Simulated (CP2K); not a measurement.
**MNDO run of C4H5F3OS (s-ethyl trifluorothioacetate)**

What is the vertical singlet–triplet gap of C4H5F3OS (s-ethyl trifluorothioacetate) at MNDO? 

The results are computed with CP2K 2026.2.

2 further runs of the same task are left out: 2 set aside as unsound or not needed.

## (1) The system as given

C4H5F3OS: 14 atoms, total charge 0, spin state singlet. SMILES: `CCSC(=O)C(F)(F)F`. The coordinates come from a GFN2-xTB relaxation. This is one conformer, not always the lowest.

Bond lengths: C1–C2 1.515 Å, C2–S3 1.830 Å, S3–C4 1.735 Å, C4–O5 1.200 Å, C4–C6 1.544 Å, C6–F7 1.337 Å, C6–F8 1.333 Å, C6–F9 1.340 Å, C1–H10 1.087 Å, C1–H11 1.087 Å, C1–H12 1.087 Å, C2–H13 1.089 Å, C2–H14 1.089 Å. Some angles: C1–C2–S3 111.6°, C2–S3–C4 99.1°, S3–C4–O5 125.5°, S3–C4–C6 112.1°, O5–C4–C6 122.4°, C4–C6–F7 112.5°, C4–C6–F8 111.6°, C4–C6–F9 110.6°, F7–C6–F8 107.4°, F7–C6–F9 107.1°.

## (2) Energy and forces at MNDO

Contents of molecule.xyz:

```xyz
14

C      1.370980     0.052730    -1.754740
C      0.440510     1.087640    -1.155670
S      0.333580     0.925780     0.664010
C     -0.822280    -0.364880     0.758210
O     -1.342110    -0.904410    -0.179110
C     -1.162100    -0.733510     2.218020
F     -0.184730    -0.404550     3.069350
F     -1.386550    -2.040550     2.353590
F     -2.266830    -0.091260     2.620700
H      2.362690     0.123700    -1.315160
H      1.451680     0.219080    -2.826350
H      0.981790    -0.949010    -1.591390
H      0.798340     2.101260    -1.327050
H     -0.574970     0.977990    -1.534410
```

Contents of run.py:

```python
import numpy as np
from ase.io import read
from ase.calculators.cp2k import CP2K

atoms = read("molecule.xyz")
atoms.set_cell([14.6, 14.1, 15.9])
atoms.center()
inp = """
&FORCE_EVAL
   METHOD Quickstep
   &DFT
      &QS
         METHOD MNDO
         EPS_DEFAULT 1.0E-10
         &SE
            &COULOMB
               CUTOFF [angstrom] 50
               RC_RANGE [angstrom] 0
            &END COULOMB
            &EXCHANGE
               CUTOFF [angstrom] 50
               RC_RANGE [angstrom] 0
            &END EXCHANGE
         &END SE
      &END QS
      &POISSON
         PERIODIC NONE
         POISSON_SOLVER ANALYTIC
      &END POISSON
      &SCF
         SCF_GUESS ATOMIC
         EPS_SCF 1.0E-07
         MAX_SCF 150
         &DIAGONALIZATION
            ALGORITHM STANDARD
         &END DIAGONALIZATION
         &MIXING
            METHOD DIRECT_P_MIXING
            ALPHA 0.4
         &END MIXING
      &END SCF
      &PRINT
         &MOMENTS
            PERIODIC F
            REFERENCE COM
            MAX_MOMENT 1
         &END MOMENTS
         &MO ON
            ENERGIES T
            OCCUPATION_NUMBERS T
            NDIGITS 6
            &EACH
               QS_SCF 0
            &END EACH
            ADD_LAST NUMERIC
         &END MO
         &HIRSHFELD OFF
         &END HIRSHFELD
      &END PRINT
   &END DFT
   &SUBSYS
   &END SUBSYS
&END FORCE_EVAL
"""
calculator = CP2K(command="cp2k.psmp -s", label="mol", inp=inp, basis_set=None, basis_set_file=None, potential_file=None, pseudo_potential=None, xc=None, cutoff=None, max_scf=None, charge=None, uks=False,
            force_eval_method=None, print_level="LOW", poisson_solver=None, stress_tensor=False)
atoms.calc = calculator
print("E / eV:", round(atoms.get_potential_energy(), 6))
forces = atoms.get_forces()
print(np.array2string(forces, precision=5, suppress_small=True))
print("largest force / (eV/A): %.4f" % np.linalg.norm(forces, axis=1).max())
```

Launch:

```console
$ OMP_NUM_THREADS=1 python run.py
```

Output:

```text
E / eV: -2572.147026
[[-0.32232  0.50336  0.15816]
 [ 0.41629 -0.19132  2.55975]
 [-0.65107 -0.53176 -2.83271]
 [ 2.07167  2.35791  0.23303]
 [-1.20459 -1.26473 -1.35702]
 [-0.24727  0.0835   0.19326]
 [ 1.02847  0.10549  1.33263]
 [-0.30144 -1.86618  0.42805]
 [-1.30651  0.66713  0.58718]
 [ 0.86178 -0.00916  0.28834]
 [ 0.13715  0.07936 -0.9199 ]
 [-0.10634 -0.90027 -0.00493]
 [ 0.17881  0.68264 -0.13267]
 [-0.55462  0.28403 -0.53318]]
largest force / (eV/A): 3.1474
```

mol.out (excerpt; [...] marks lines left out):

```text
CP2K| version string:                                       CP2K version 2026.2
[...]
 GLOBAL| Method name                                                        CP2K
[...]
 GLOBAL| Run type                                                   ENERGY_FORCE
[...]
 *** WARNING in qs_kind_types.F:2264 :: Information provided in the input ***
 *** file regarding BASIS for KIND <C> will be ignored!                   ***
 *** WARNING in qs_kind_types.F:2264 :: Information provided in the input ***
 *** file regarding BASIS for KIND <S> will be ignored!                   ***
 *** WARNING in qs_kind_types.F:2264 :: Information provided in the input ***
 *** file regarding BASIS for KIND <O> will be ignored!                   ***
 *** WARNING in qs_kind_types.F:2264 :: Information provided in the input ***
 *** file regarding BASIS for KIND <F> will be ignored!                   ***
 *** WARNING in qs_kind_types.F:2264 :: Information provided in the input ***
[... 54 lines left out ...]
  Step     Update method      Time    Convergence         Total energy    Change
[...]
  *** SCF run converged in    19 steps ***
[...]
 SE_DIPOLE| Moment [Debye]         -1.45180236      -1.31723286       2.60682695
 SE_DIPOLE| Derivative [a.u.]       0.00000000       0.00000000       0.00000000
 ENERGY| Total FORCE_EVAL ( QS ) energy [hartree]            -94.524668024985601
[...]
```

Wall time 1.5 s (1 thread of Arm Neoverse N1, shared host); peak memory 0.13 GiB.

## (3) The triplet at the same level

molecule.xyz is that of step 2.

Contents of job.py:

```python
import numpy as np
from ase.io import read
from ase.calculators.cp2k import CP2K

atoms = read("molecule.xyz")
atoms.set_cell([14.6, 14.1, 15.9])
atoms.center()
cp2k_input = """
&FORCE_EVAL
  METHOD Quickstep
  &DFT
    MULTIPLICITY 3
    UNRESTRICTED_KOHN_SHAM T
    ! Quickstep
    &QS
      METHOD MNDO
      EPS_DEFAULT 1.0E-10
      &SE
        &COULOMB
          CUTOFF [angstrom] 50
          RC_RANGE [angstrom] 0
        &END COULOMB
        &EXCHANGE
          CUTOFF [angstrom] 50
          RC_RANGE [angstrom] 0
        &END EXCHANGE
      &END SE
    &END QS
    &POISSON
      PERIODIC NONE
      POISSON_SOLVER ANALYTIC
    &END POISSON
    &SCF
      SCF_GUESS ATOMIC
      EPS_SCF 1.0E-07
      MAX_SCF 150
      ADDED_MOS 4
      &DIAGONALIZATION
        ALGORITHM STANDARD
      &END DIAGONALIZATION
      &MIXING
        METHOD DIRECT_P_MIXING
        ALPHA 0.4
      &END MIXING
    &END SCF
    ! extra output
    &PRINT
      &MOMENTS
        PERIODIC F
        REFERENCE COM
        MAX_MOMENT 1
      &END MOMENTS
      &MO ON
        ENERGIES T
        OCCUPATION_NUMBERS T
        NDIGITS 6
        &EACH
          QS_SCF 0
        &END EACH
        ADD_LAST NUMERIC
      &END MO
      &HIRSHFELD OFF
      &END HIRSHFELD
    &END PRINT
  &END DFT
  &SUBSYS
  &END SUBSYS
&END FORCE_EVAL
"""
calculator = CP2K(command="cp2k.psmp -s", label="molecule", inp=cp2k_input, basis_set=None, basis_set_file=None, potential_file=None, pseudo_potential=None, xc=None, cutoff=None, max_scf=None, charge=None, uks=False,
            force_eval_method=None, print_level="LOW", poisson_solver=None, stress_tensor=False)
atoms.calc = calculator
e = atoms.get_potential_energy()
f = atoms.get_forces()
print(f"energy = {e:.6f} eV")
print("forces (eV/angstrom):")
for s, v in zip(atoms.get_chemical_symbols(), f):
    print(f"{s:2s} {v[0]:10.5f} {v[1]:10.5f} {v[2]:10.5f}")
```

Launch:

```console
$ OMP_NUM_THREADS=1 python job.py
```

Output:

```text
energy = -2569.773957 eV
forces (eV/angstrom):
C    -0.32752    0.51671    0.13146
C     0.37466   -0.26564    2.66674
S    -0.70708   -0.51965   -2.97377
C     4.89149    5.03531    6.89994
O    -4.12485   -4.24859   -6.74883
C    -0.10561    0.31852   -0.44089
F     0.91917    0.11152    1.07288
F    -0.28973   -1.70007    0.25608
F    -1.17233    0.58391    0.47968
H     0.85672   -0.01039    0.28863
H     0.14339    0.07434   -0.92572
H    -0.10677   -0.90014   -0.00089
H     0.18013    0.68275   -0.14137
H    -0.53168    0.32142   -0.56393
```

molecule.out (excerpt; [...] marks lines left out):

```text
CP2K| version string:                                       CP2K version 2026.2
[...]
 GLOBAL| Method name                                                        CP2K
[...]
 GLOBAL| Run type                                                   ENERGY_FORCE
[...]
 *** WARNING in qs_kind_types.F:2264 :: Information provided in the input ***
 *** file regarding BASIS for KIND <C> will be ignored!                   ***
 *** WARNING in qs_kind_types.F:2264 :: Information provided in the input ***
 *** file regarding BASIS for KIND <S> will be ignored!                   ***
 *** WARNING in qs_kind_types.F:2264 :: Information provided in the input ***
 *** file regarding BASIS for KIND <O> will be ignored!                   ***
 *** WARNING in qs_kind_types.F:2264 :: Information provided in the input ***
 *** file regarding BASIS for KIND <F> will be ignored!                   ***
 *** WARNING in qs_kind_types.F:2264 :: Information provided in the input ***
[... 63 lines left out ...]
  Step     Update method      Time    Convergence         Total energy    Change
[...]
  *** SCF run converged in    49 steps ***
[...]
 SE_DIPOLE| Moment [Debye]         -1.16074931      -1.06961377       2.80141258
 SE_DIPOLE| Derivative [a.u.]       0.00000000       0.00000000       0.00000000
 ENERGY| Total FORCE_EVAL ( QS ) energy [hartree]            -94.437459345140581
[...]
```

Wall time 1.6 s (1 thread of Arm Neoverse N1, shared host); peak memory 0.14 GiB.

## (4) What came out

At MNDO:

```
                                        quantity            value
                           singlet: total energy     -94.52467 Eh
                          singlet: dipole moment           3.26 D
                            singlet: HOMO energy        -10.88 eV
                      singlet: heat of formation  -180.4 kcal/mol
                           triplet: total energy     -94.43746 Eh
                          triplet: dipole moment           3.22 D
     triplet: HOMO energy (highest over α and β)         -9.25 eV
      triplet: LUMO energy (lowest over α and β)         -3.02 eV
                      triplet: heat of formation  -125.7 kcal/mol
vertical energy of the triplet above the singlet         2.373 eV
```

At this shape the triplet lies 2.37 eV (229 kJ/mol) above the singlet.
